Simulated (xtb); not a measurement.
# GFN2-xTB run of C2H7NOSi (SMILES NC[SiH2]C=O)

What is the vertical singlet–triplet gap of C2H7NOSi at GFN2-xTB? 

The results are computed with xtb 6.7.1.

17 further runs of the same task are left out: 17 set aside as unsound or not needed.

**1. The molecule**

The species is C2H7NOSi (12 atoms), meant as a singlet with charge 0. SMILES: `NC[SiH2]C=O`. The coordinates come from a GFN2-xTB relaxation. This is one conformer, not always the lowest.

Bond lengths: N1–C2 1.456 Å, C2–Si3 1.925 Å, Si3–C4 1.918 Å, C4–O5 1.209 Å, N1–H6 1.016 Å, N1–H7 1.015 Å, C2–H8 1.093 Å, C2–H9 1.094 Å, Si3–H10 1.464 Å, Si3–H11 1.461 Å, C4–H12 1.111 Å. Some angles: N1–C2–Si3 114.4°, C2–Si3–C4 103.1°, Si3–C4–O5 121.7°, N1–C2–H8 107.6°, N1–C2–H9 107.2°, Si3–C2–H8 110.4°, Si3–C2–H9 110.4°, C2–N1–H6 110.5°, C2–N1–H7 110.6°, C2–Si3–H10 109.7°.

**2. Energy and gradient at GFN2-xTB**

The input, mol.coord:

```
$coord
     -0.759688799361      1.884453788738      2.748134216737  n
     -0.326582468858     -0.772841293188      2.178589660036  c
      1.389402235870     -1.375323776241     -0.972868803480  si
     -0.698008138653      0.346651360301     -3.385330968700  c
     -1.310903012653      2.528245684876     -3.099018563558  o
     -1.745351048704      2.724928379927      1.331803383591  h
      0.906558313767      2.818753282014      2.912521492318  h
      0.747783524776     -1.580151190890      3.747761542142  h
     -2.170104789736     -1.708482492013      2.187206811164  h
      3.854115328436     -0.119166129419     -0.946866172005  h
      1.551257278444     -4.045695762950     -1.655418982433  h
     -1.438478423326     -0.701371851155     -5.046494718552  h
$end
```

On the command line:

```bash
$ xtb mol.coord --gfn 2 --grad --chrg 0 -u 0 > run.log 2> xtb.err
```

What it wrote:

```text
* xtb version 6.7.1
[...]
          :  # basis functions                  33          :
[...]
          :  # electrons                        30          :
[...]
          :  Hamiltonian                  GFN2-xTB          :
[...]
          :  net charge                          0          :
          :  unpaired electrons                  0          :
[...]
   *** convergence criteria satisfied after 12 iterations ***
[...]
         ::                     SUMMARY                     ::
         :::::::::::::::::::::::::::::::::::::::::::::::::::::
         :: total energy             -16.496281456735 Eh    ::
         :: gradient norm              0.000544785907 Eh/a0 ::
         :: HOMO-LUMO gap              1.892670003421 eV    ::
         ::.................................................::
         :: SCC energy               -16.666172605201 Eh    ::
         :: -> isotropic ES            0.042057040257 Eh    ::
         :: -> anisotropic ES          0.001910649335 Eh    ::
         :: -> anisotropic XC          0.008738471044 Eh    ::
         :: -> dispersion             -0.006966511837 Eh    ::
         :: repulsion energy           0.169891148466 Eh    ::
         :: add. restraining           0.000000000000 Eh    ::
         :: total charge               0.000000000000 e     ::
         :::::::::::::::::::::::::::::::::::::::::::::::::::::
[...]
        15        2.0000           -0.3577158              -9.7339 (HOMO)
        16                         -0.2881614              -7.8413 (LUMO)
[...]
     #   Z          covCN         q      C6AA      α(0)
     1   7          2.634    -0.333    28.562     7.937
     2   6          3.626    -0.075    22.400     6.819
     3  14          3.591     0.424   100.123    19.226
     4   6          2.649     0.101    25.741     8.300
     5   8          0.860    -0.336    20.443     6.062
     6   1          0.860     0.153     1.378     1.839
     7   1          0.860     0.138     1.487     1.910
     8   1          0.924     0.032     2.559     2.502
     9   1          0.924     0.036     2.499     2.472
    10   1          0.918    -0.062     4.397     3.279
    11   1          0.919    -0.084     5.030     3.508
    12   1          0.921     0.004     2.983     2.701
[...]
     #   Z sym  total        # sym  WBO       # sym  WBO       # sym  WBO
 ---------------------------------------------------------------------------
     1   7      3.053 --     2      1.041     7      0.970     6      0.959
     2   6      3.974 --     1      1.041     8      0.977     9      0.973
                             3      0.882
     3  14      3.621 --    10      0.890    11      0.887     2      0.882
                             4      0.826
     4   6      3.841 --     5      1.956    12      0.947     3      0.826
     5   8      2.092 --     4      1.956
     6   1      0.976 --     1      0.959
     7   1      0.981 --     1      0.970
     8   1      0.999 --     2      0.977
     9   1      0.999 --     2      0.973
    10   1      0.996 --     3      0.890
    11   1      0.993 --     3      0.887
[...]
molecular dipole:
                 x           y           z       tot (Debye)
 q only:        0.664      -0.929       0.188
   full:        0.623      -0.893      -0.144       2.792
molecular quadrupole (traceless):
[...]
          | TOTAL ENERGY              -16.496281456735 Eh   |
          | GRADIENT NORM               0.000544785907 Eh/α |
          | HOMO-LUMO GAP               1.892670003421 eV   |
           -------------------------------------------------
[...]
```

Standard error:

```text
normal termination of xtb
```

Run time: 0.035 s. Hardware: 1 thread of Arm Neoverse N1, shared host.

**3. The triplet, same level**

The input, coord:

```
$coord angs
    -0.4020100     0.9972100     1.4542500  N
    -0.1728200    -0.4089700     1.1528600  C
     0.7352400    -0.7277900    -0.5148200  Si
    -0.3693700     0.1834400    -1.7914400  C
    -0.6937000     1.3378900    -1.6399300  O
    -0.9236000     1.4419700     0.7047600  H
     0.4797300     1.4916200     1.5412400  H
     0.3957100    -0.8361800     1.9832300  H
    -1.1483700    -0.9040900     1.1574200  H
     2.0395100    -0.0630600    -0.5010600  H
     0.8208900    -2.1408900    -0.8760100  H
    -0.7612100    -0.3711500    -2.6704900  H
$end
```

On the command line:

```bash
$ xtb coord --grad --chrg 0 -u 2 --gfn 2 --parallel 1 | tee xtb.out
```

What it wrote, shortened:

```text
* xtb version 6.7.1
[...]
          :  # basis functions                  33          :
[...]
          :  # electrons                        30          :
[...]
          :  Hamiltonian                  GFN2-xTB          :
[...]
          :  net charge                          0          :
          :  unpaired electrons                  2          :
[...]
   *** convergence criteria satisfied after 14 iterations ***
[...]
         ::                     SUMMARY                     ::
         :::::::::::::::::::::::::::::::::::::::::::::::::::::
         :: total energy             -16.406529797007 Eh    ::
         :: gradient norm              0.109383077292 Eh/a0 ::
         :: HOMO-LUMO gap              2.049512036210 eV    ::
         ::.................................................::
         :: SCC energy               -16.576420945478 Eh    ::
         :: -> isotropic ES            0.040762994607 Eh    ::
         :: -> anisotropic ES          0.001596916633 Eh    ::
         :: -> anisotropic XC          0.005514297491 Eh    ::
         :: -> dispersion             -0.006933908087 Eh    ::
         :: repulsion energy           0.169891148471 Eh    ::
         :: add. restraining           0.000000000000 Eh    ::
         :: total charge              -0.000000000000 e     ::
         :::::::::::::::::::::::::::::::::::::::::::::::::::::
[...]
        16        1.0000           -0.2604307              -7.0867 (HOMO)
        17                         -0.1851125              -5.0372 (LUMO)
[...]
molecular dipole:
                 x           y           z       tot (Debye)
 q only:        0.600      -0.883       0.432
   full:        0.653      -0.881       0.387       2.957
molecular quadrupole (traceless):
[...]
          | TOTAL ENERGY              -16.406529797007 Eh   |
          | GRADIENT NORM               0.109383077292 Eh/α |
          | HOMO-LUMO GAP               2.049512036210 eV   |
           -------------------------------------------------
[...]
```

Standard error:

```text
normal termination of xtb
```

Wall time 0.038 s (1 thread of Arm Neoverse N1, shared host).

**4. Summary of results**

Level: GFN2-xTB.

| quantity | value |
| --- | --- |
| singlet: total energy | -16.49628 Eh |
| singlet: dipole moment | 2.79 D |
| singlet: HOMO energy | -9.73 eV |
| singlet: LUMO energy | -7.84 eV |
| singlet: HOMO–LUMO gap | 1.89 eV |
| singlet: dispersion energy | -18.29 kJ/mol |
| singlet: largest force on an atom | 0.018 eV/Å |
| singlet: mean polarisability (D4 model) | 66.6 bohr³ |
| triplet: total energy | -16.40653 Eh |
| triplet: dipole moment | 2.96 D |
| triplet: HOMO energy (partly filled) | -7.09 eV |
| triplet: LUMO energy | -5.04 eV |
| triplet: dispersion energy | -18.20 kJ/mol |
| triplet: largest force on an atom | 3.847 eV/Å |
| triplet: mean polarisability (D4 model) | 66.4 bohr³ |
| vertical energy of the triplet above the singlet | 2.442 eV |

In words: The method runs without spin polarisation, so open shells lack the exchange term that lowers high spin: such gaps come out too high and can have the wrong sign. At this shape the triplet lies 2.44 eV (56 kcal/mol) above the singlet.
